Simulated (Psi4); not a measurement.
# UCAM-B3LYP/def2-SVPD run of GeH2ClO (SMILES [O][GeH2][Cl])

Aim: the vertical electron affinity of GeH2ClO at UCAM-B3LYP/def2-SVPD, from 2 runs. 

The results are computed with Psi4 1.11.

1 further run of the same task is left out (it didn't finish). Runs told in other sessions of the task aren't counted.

### 1 The molecule

GeH2ClO has 5 atoms, charge 0, and is taken as a doublet. SMILES: `[O][GeH2][Cl]`. The shape is that of a PBE0-D4/def2-TZVP optimisation.

Bond lengths: O1–Ge2 1.781 Å, Ge2–Cl3 2.144 Å, Ge2–H4 1.531 Å, Ge2–H5 1.531 Å. Angles: O1–Ge2–Cl3 110.8°, O1–Ge2–H4 106.5°, O1–Ge2–H5 106.5°, Cl3–Ge2–H4 108.2°, Cl3–Ge2–H5 108.2°, H4–Ge2–H5 116.7°.

### 2 Energy and gradient at UCAM-B3LYP/def2-SVPD

job.inp

```
memory 2.2 GB

molecule m {
  0 2
  O     -0.272400    -0.591800     1.625500
  Ge     0.123700    -0.081200    -0.034500
  Cl    -1.347100     1.290100    -0.778900
  H      0.081000    -1.343800    -0.899000
  H      1.464600     0.653000     0.045400
  units angstrom
  symmetry c1
}

set {
  basis                def2-SVPD
  reference            uks
  puream               true
  e_convergence        1e-09
  d_convergence        1e-08
  scf_type             pk
  dft_radial_points    99
  dft_spherical_points 590
  maxiter              100
}

energy_value, wavefunction = gradient('cam-b3lyp', return_wfn=True)
oeprop(wavefunction, 'DIPOLE', 'QUADRUPOLE', 'MULLIKEN_CHARGES')
```

The run is started by

```console
$ psi4 -i job.inp -o job.out -n 1
```

job.out:

```text
[...]
  Running in c1 symmetry.
[...]
  Nuclear repulsion =  264.047620248749411
[...]
  Multiplicity = 2
[...]
  Nalpha       = 30
  Nbeta        = 29
[...]
    Number of basis functions: 104
[...]
   @UKS iter   1: -2611.65322849757695   -2.02972e+00   2.38046e-02 ADIIS/DIIS
[...]
   @UKS iter  17: -2613.25686781534978   -1.36424e-12   4.27208e-09 DIIS
[...]
   @S^2 Observed:                7.541544770E-01
[...]
    Orbital Energies [Eh]
    ---------------------
    Alpha Occupied:
       1A   -398.842638     2A   -101.590614     3A    -49.900101
       4A    -44.436746     5A    -44.436375     6A    -44.435735
       7A    -19.290599     8A     -9.543041     9A     -7.311058
      10A     -7.304433    11A     -7.304121    12A     -6.361025
      13A     -4.538148    14A     -4.536557    15A     -4.533754
      16A     -1.365657    17A     -1.361619    18A     -1.358341
      19A     -1.356744    20A     -1.356532    21A     -1.061815
      22A     -0.912040    23A     -0.648653    24A     -0.525265
      25A     -0.481446    26A     -0.479660    27A     -0.451375
      28A     -0.416586    29A     -0.398383    30A     -0.390018
    Alpha Virtual:
[...]
  @UKS Final Energy: -2613.25686781534978
   => Energetics <=
    Nuclear Repulsion Energy =            264.0476202487494106
    One-Electron Energy =               -4159.1046256752651971
    Two-Electron Energy =                1372.0460339093287985
    DFT Exchange-Correlation Energy =     -90.2458962981628616
    Empirical Dispersion Energy =           0.0000000000000000
    VV10 Nonlocal Energy =                  0.0000000000000000
    Total Energy =                      -2613.2568678153497785
  UHF NO Occupations:
  HONO-2 :   28  A 1.9994791
  HONO-1 :   29  A 1.9993406
[...]
  -Total Gradient:
     Atom            X                  Y                   Z
    ------   -----------------  -----------------  -----------------
       1        0.000848535968     0.001201425519    -0.003781211813
       2       -0.007869898918     0.003926017726     0.003193409410
       3        0.004985125622    -0.004559182960     0.002340903222
       4        0.000341765468    -0.001236374980    -0.001305779812
       5        0.001665238832     0.000669441947    -0.000407296626
[...]
 Multipole Moments:
 ------------------------------------------------------------------------------------
     Multipole            Electronic (a.u.)      Nuclear  (a.u.)        Total (a.u.)
 ------------------------------------------------------------------------------------
 L = 1.  Multiply by 2.5417464519 to convert [e a0] to [Debye]
 Dipole X            :          1.8954778           -1.1800896            0.7153882
 Dipole Y            :         -1.0983080            0.8482108           -0.2500972
 Dipole Z            :         -0.4555149           -0.0640067           -0.5195217
 Magnitude           :                                                    0.9188208
 L = 2.  Multiply by 1.3450342976 to convert [e a0^2] to [Debye ang]
 Quadrupole XX       :       -125.2363973           98.5465368          -26.6898605
 Quadrupole XY       :         83.0906654          -82.5578142            0.5328512
[...]
  Mulliken Charges: (a.u.)
   Center  Symbol    Alpha    Beta     Spin     Total
       1     O     4.80827  3.81321  0.99506 -0.62147
       2    GE    15.48300 15.55837 -0.07537  0.95864
       3    CL     8.73124  8.73566 -0.00442 -0.46691
       4     H     0.48874  0.44638  0.04236  0.06488
       5     H     0.48875  0.44638  0.04237  0.06486
   Total alpha = 30.00000, Total beta = 29.00000, Total charge =  0.00000
    Psi4 run time: 0:00:53.44
```

Wall time 55 s (1 thread of AMD EPYC 7R43 (Zen 3), shared host); peak memory 0.92 GiB.

### 3 The singlet anion: a single-point energy at CAM-B3LYP/def2-SVPD

clgeh2o.dat

```
memory 2200 mb

molecule molecule1 {
  -1 1
  O     -0.272400    -0.591800     1.625500
  Ge     0.123700    -0.081200    -0.034500
  Cl    -1.347100     1.290100    -0.778900
  H      0.081000    -1.343800    -0.899000
  H      1.464600     0.653000     0.045400
  symmetry c1
}

set globals {
  basis def2-SVPD
  puream true
  e_convergence 1e-09
  d_convergence 1e-08
  scf_type pk
  dft_radial_points 99
  dft_spherical_points 590
}

e_tot, wfn = energy("cam-b3lyp", return_wfn=True)
oeprop(wfn, "MAYER_INDICES", "DIPOLE", "QUADRUPOLE", title="CAM-B3LYP")
print_variables()
```

The run is started by

```console
$ psi4 clgeh2o.dat clgeh2o.out -n 1
```

clgeh2o.out:

```text
[...]
  Running in c1 symmetry.
[...]
  Nuclear repulsion =  264.047620248749411
[...]
  Multiplicity = 1
[...]
  Nalpha       = 30
  Nbeta        = 30
[...]
    Number of basis functions: 104
[...]
   @RKS iter   1: -2611.85496565628682   -2.23146e+00   2.38123e-02 DIIS/ADIIS
[...]
   @RKS iter  14: -2613.36458909352586   -8.64020e-12   4.68493e-09 DIIS
[...]
    Orbital Energies [Eh]
    ---------------------
    Doubly Occupied:
       1A   -398.605776     2A   -101.404564     3A    -49.662773
       4A    -44.200186     5A    -44.198697     6A    -44.198129
       7A    -18.928413     8A     -9.358037     9A     -7.125128
      10A     -7.119707    11A     -7.119704    12A     -6.124386
      13A     -4.303415    14A     -4.298226    15A     -4.296537
      16A     -1.127400    17A     -1.124164    18A     -1.123992
      19A     -1.119639    20A     -1.118351    21A     -0.734037
      22A     -0.692004    23A     -0.422731    24A     -0.273517
      25A     -0.272435    26A     -0.232116    27A     -0.207773
      28A     -0.153687    29A     -0.094320    30A     -0.087908
[...]
  @RKS Final Energy: -2613.36458909352586
   => Energetics <=
    Nuclear Repulsion Energy =            264.0476202487494106
    One-Electron Energy =               -4172.9645882706117845
    Two-Electron Energy =                1385.9555302599014794
    DFT Exchange-Correlation Energy =     -90.4031513315651267
    Empirical Dispersion Energy =           0.0000000000000000
    VV10 Nonlocal Energy =                  0.0000000000000000
    Total Energy =                      -2613.3645890935258649
[...]
 Multipole Moments:
 ------------------------------------------------------------------------------------
     Multipole            Electronic (a.u.)      Nuclear  (a.u.)        Total (a.u.)
 ------------------------------------------------------------------------------------
 L = 1.  Multiply by 2.5417464519 to convert [e a0] to [Debye]
 Dipole X            :          1.6525129           -1.1800896            0.4724232
 Dipole Y            :         -0.2626365            0.8482108            0.5855743
 Dipole Z            :         -1.8665062           -0.0640067           -1.9305129
 Magnitude           :                                                    2.0719462
 L = 2.  Multiply by 1.3450342976 to convert [e a0^2] to [Debye ang]
 Quadrupole XX       :       -130.7331282           98.5465368          -32.1865914
 Quadrupole XY       :         83.7269237          -82.5578142            1.1691095
[...]
```

It took 22 s on 1 thread of AMD EPYC 7R43 (Zen 3), shared host; peak memory 0.93 GiB.

### 4 What came out

Level: UCAM-B3LYP/def2-SVPD.

| quantity | value |
| --- | --- |
| doublet GeH2ClO: total energy | -2613.25687 Eh |
| doublet GeH2ClO: dipole moment | 2.34 D |
| doublet GeH2ClO: HOMO energy (highest over α and β) | -10.61 eV |
| doublet GeH2ClO: LUMO energy (lowest over α and β) | -3.68 eV |
| doublet GeH2ClO: ⟨S²⟩ | 0.754 |
| doublet GeH2ClO: largest force on an atom | 0.481 eV/Å |
| singlet anion: total energy | -2613.36459 Eh |
| singlet anion: HOMO energy | -2.39 eV |
| singlet anion: LUMO energy | 4.90 eV |
| singlet anion: HOMO–LUMO gap (to an unbound level, set by the basis) | 7.29 eV |
| vertical electron affinity (to the singlet anion) | 2.931 eV |

At fixed nuclei the extra electron is bound by 2.93 eV (68 kcal/mol). The largest force (doublet GeH2ClO) is 0.48 eV/Å: the shape isn't a stationary point for this species at this level. Mulliken charges (doublet GeH2ClO) run from -0.62 on O1 to +0.96 on Ge2; in a basis this large or diffuse they mean little.
